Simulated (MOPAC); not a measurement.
# PM6-D3H4 run of GeN2H4 (SMILES [NH2][Ge][NH2])

What is the vertical ionisation energy of GeN2H4 at PM6-D3H4? 

Program for the calculation: MOPAC 23.2.5.

7 further runs of the same task are left out: 7 set aside as unsound or not needed.

## (1) The system as given

GeN2H4: 7 atoms, total charge 0, spin state singlet. As SMILES, `[NH2][Ge][NH2]`. The shape was relaxed beforehand at PM6-D3H4. This is one conformer, not always the lowest.

Bond lengths: N1–Ge2 1.771 Å, Ge2–N3 1.771 Å, N1–H4 1.019 Å, N1–H5 1.017 Å, N3–H6 1.017 Å, N3–H7 1.019 Å. Angles: N1–Ge2–N3 103.4°, Ge2–N1–H4 122.7°, Ge2–N1–H5 125.3°, Ge2–N3–H6 125.3°, Ge2–N3–H7 122.7°, H4–N1–H5 112.0°, H6–N3–H7 112.0°.

## (2) The harmonic vibrations at PM6-D3H4

File job.mop:

```
PM6-D3H4 FORCE THERMO AUX(PRECISION=9) THREADS=1
job GeH4N2

N -1.187322 1 0.053204 1 -0.702099 1
Ge -0.059200 1 -1.172202 1 -0.101021 1
N 1.214934 1 -0.213172 1 0.668635 1
H -2.042344 1 -0.184334 1 -1.202343 1
H -1.073375 1 1.058666 1 -0.597976 1
H 1.236207 1 0.802543 1 0.720054 1
H 2.025478 1 -0.635300 1 1.118677 1
```

On the command line:

```
mopac job.mop
```

job.out:

```text
MOPAC v23.2.5
PM6-D3H4 CALCULATION RESULTS
[...]
           Empirical Formula: H4 N2 Ge  =     7 atoms
      MOLECULAR POINT GROUP   :   C2v
[...]
 DIPOLE           X         Y         Z       TOTAL
 POINT-CHG.     0.798    -1.010     0.000     1.288
 HYBRID        -2.078     2.630     0.000     3.352
 SUM           -1.280     1.620     0.000     2.065
          GRADIENT NORM =   0.02059
[...]
          ZERO POINT ENERGY      28.291 KCAL/MOL
[...]
 FREQUENCY           235.97         Ge2 -- N 3         +18.5% (207.9%)      4.2%
[...]
 FREQUENCY           338.28         N 3 -- H 7         +43.7% ( 85.1%)      0.0%
[...]
 FREQUENCY          2775.03         N 1 -- H 5         +25.9% ( 52.8%)     97.8%
[...]
 FREQUENCY          2775.38         N 3 -- H 6         +26.0% ( 52.9%)     97.8%
[...]
 FREQUENCY          2900.35         N 1 -- H 4         +26.2% ( 49.5%)     99.2%
[...]
 FREQUENCY          2903.42         N 3 -- H 7         +26.3% ( 49.5%)     99.2%
[...]
   TEMP. (K)   PARTITION FUNCTION   H.O.F.    ENTHALPY  HEAT CAPACITY ENTROPY
                                   KCAL/MOL   CAL/MOLE    CAL/K/MOL  CAL/K/MOL
 298.00  VIB.     0.2796D+01                  1229.8851    10.1452     6.1702
         ROT.     0.1768D+05                   888.2803     2.9808    22.4162
         INT.     0.4943D+05                  2118.1654    13.1260    28.5864
         TRA.     0.1035D+28                  1480.4672     4.9680    39.8508
         TOT.                        9.241    3598.6326    18.0940    68.4372
 200.00  VIB.     0.1517D+01                   418.8975     6.1931     2.9227
         ROT.     0.9722D+04                   596.1613     2.9808    21.2275
[...]
           FORCE CONSTANT IN CARTESIAN COORDINATES (Millidynes/A)
    ATOM   CHEMICAL       X               Y               Z
   NUMBER   SYMBOL  FORCE CONSTANT  FORCE CONSTANT  FORCE CONSTANT
      1       N        6.576456        6.344464        0.519532
      2      Ge        3.945056        3.778584        0.187585
      3       N        6.410425        6.510495        0.519532
      4       H        1.924028        3.547814        0.098101
      5       H        2.043608        3.420288        0.135697
      6       H        2.610895        2.853001        0.135697
      7       H        4.179529        1.292313        0.098101
[...]
 * JOB ENDED NORMALLY *
[...]
```

Wall time 0.08 s (1 thread of Arm Neoverse N1, shared host).

## (3) The doublet cation: a single-point energy at PM6-D3H4

File run.mop:

```
PM6-D3H4 1SCF DOUBLET CHARGE=1 DISP AUX(PRECISION=6) T=10M THREADS=1
PM6-D3H4 energy

N -1.187322 1 0.053204 1 -0.702099 1
Ge -0.059200 1 -1.172202 1 -0.101021 1
N 1.214934 1 -0.213172 1 0.668635 1
H -2.042344 1 -0.184334 1 -1.202343 1
H -1.073375 1 1.058666 1 -0.597976 1
H 1.236207 1 0.802543 1 0.720054 1
H 2.025478 1 -0.635300 1 1.118677 1
```

On the command line:

```
mopac run.mop
```

run.out:

```text
MOPAC v23.2.5
PM6-D3H4 CALCULATION RESULTS
[...]
           Empirical Formula: H4 N2 Ge  =     7 atoms
      MOLECULAR POINT GROUP   :   C2v
[...]
     SCF FIELD WAS ACHIEVED
[...]
                              SUM =        198.09535 KCAL/MOL = FINAL HEAT OF FORMATION
          TOTAL ENERGY            =       -485.91332 EV
          ELECTRONIC ENERGY       =      -1273.17801 EV
          CORE-CORE REPULSION     =        787.26469 EV
          COSMO AREA              =        101.08 SQUARE ANGSTROMS
          COSMO VOLUME            =         87.88 CUBIC ANGSTROMS
          IONIZATION POTENTIAL    =         14.561890 EV
          ALPHA SOMO LUMO (EV)    =        -14.674 -5.214
          BETA  SOMO LUMO (EV)    =        -14.562 -8.102
          NO. OF ALPHA ELECTRONS  =          9
          NO. OF BETA  ELECTRONS  =          8
          MOLECULAR WEIGHT        =        104.6350         POINT GROUP:  C2v
[...]
                             CARTESIAN COORDINATES
   1    N       -1.187322000     0.053204000    -0.702099000
   2   Ge       -0.059200000    -1.172202000    -0.101021000
   3    N        1.214934000    -0.213172000     0.668635000
   4    H       -2.042344000    -0.184334000    -1.202343000
   5    H       -1.073375000     1.058666000    -0.597976000
   6    H        1.236207000     0.802543000     0.720054000
   7    H        2.025478000    -0.635300000     1.118677000
           Empirical Formula: H4 N2 Ge  =     7 atoms
      MOLECULAR POINT GROUP   :   C2v
[...]
              NET ATOMIC CHARGES AND DIPOLE CONTRIBUTIONS
  ATOM NO.   TYPE          CHARGE      No. of ELECS.   s-Pop       p-Pop
    1          N          -0.738119        5.7381     1.51725     4.22087
    2         Ge           1.318655        2.6813     1.29785     1.38350
    3          N          -0.738103        5.7381     1.51724     4.22086
    4          H           0.282218        0.7178     0.71778
    5          H           0.296565        0.7034     0.70343
    6          H           0.296558        0.7034     0.70344
    7          H           0.282226        0.7178     0.71777
 DIPOLE           X         Y         Z       TOTAL
 POINT-CHG.    -0.091    -1.357    -0.104     1.364
 HYBRID         0.072     1.085     0.084     1.091
 SUM           -0.018    -0.271    -0.020     0.273
[...]
                    (S**2)  =    0.752026
[...]
 * JOB ENDED NORMALLY *
[...]
```

Run time: 0.04 s. Hardware: 1 thread of Arm Neoverse N1, shared host.

## (4) Summary of results

Level: PM6-D3H4.

```
                                          quantity           value
                run 2, PM6-D3H4: heat of formation    9.2 kcal/mol
       run 2, PM6-D3H4: lowest harmonic wavenumber        236 cm⁻¹
      run 2, PM6-D3H4: highest harmonic wavenumber       2903 cm⁻¹
                run 2, PM6-D3H4: zero-point energy    118.4 kJ/mol
                      doublet cation: total energy    -17.85699 Eh
        doublet cation: HOMO energy (over α and β)       -14.56 eV
        doublet cation: LUMO energy (over α and β)        -8.10 eV
                 doublet cation: dispersion energy    -0.82 kJ/mol
                 doublet cation: heat of formation  198.1 kcal/mol
                              doublet cation: ⟨S²⟩           0.752
vertical ionisation energy (to the doublet cation)        8.189 eV
```

What this shows: Removing an electron at fixed nuclei costs 8.19 eV (189 kcal/mol). All 15 modes (run 2, PM6-D3H4) are real, so the shape is a minimum at this level.
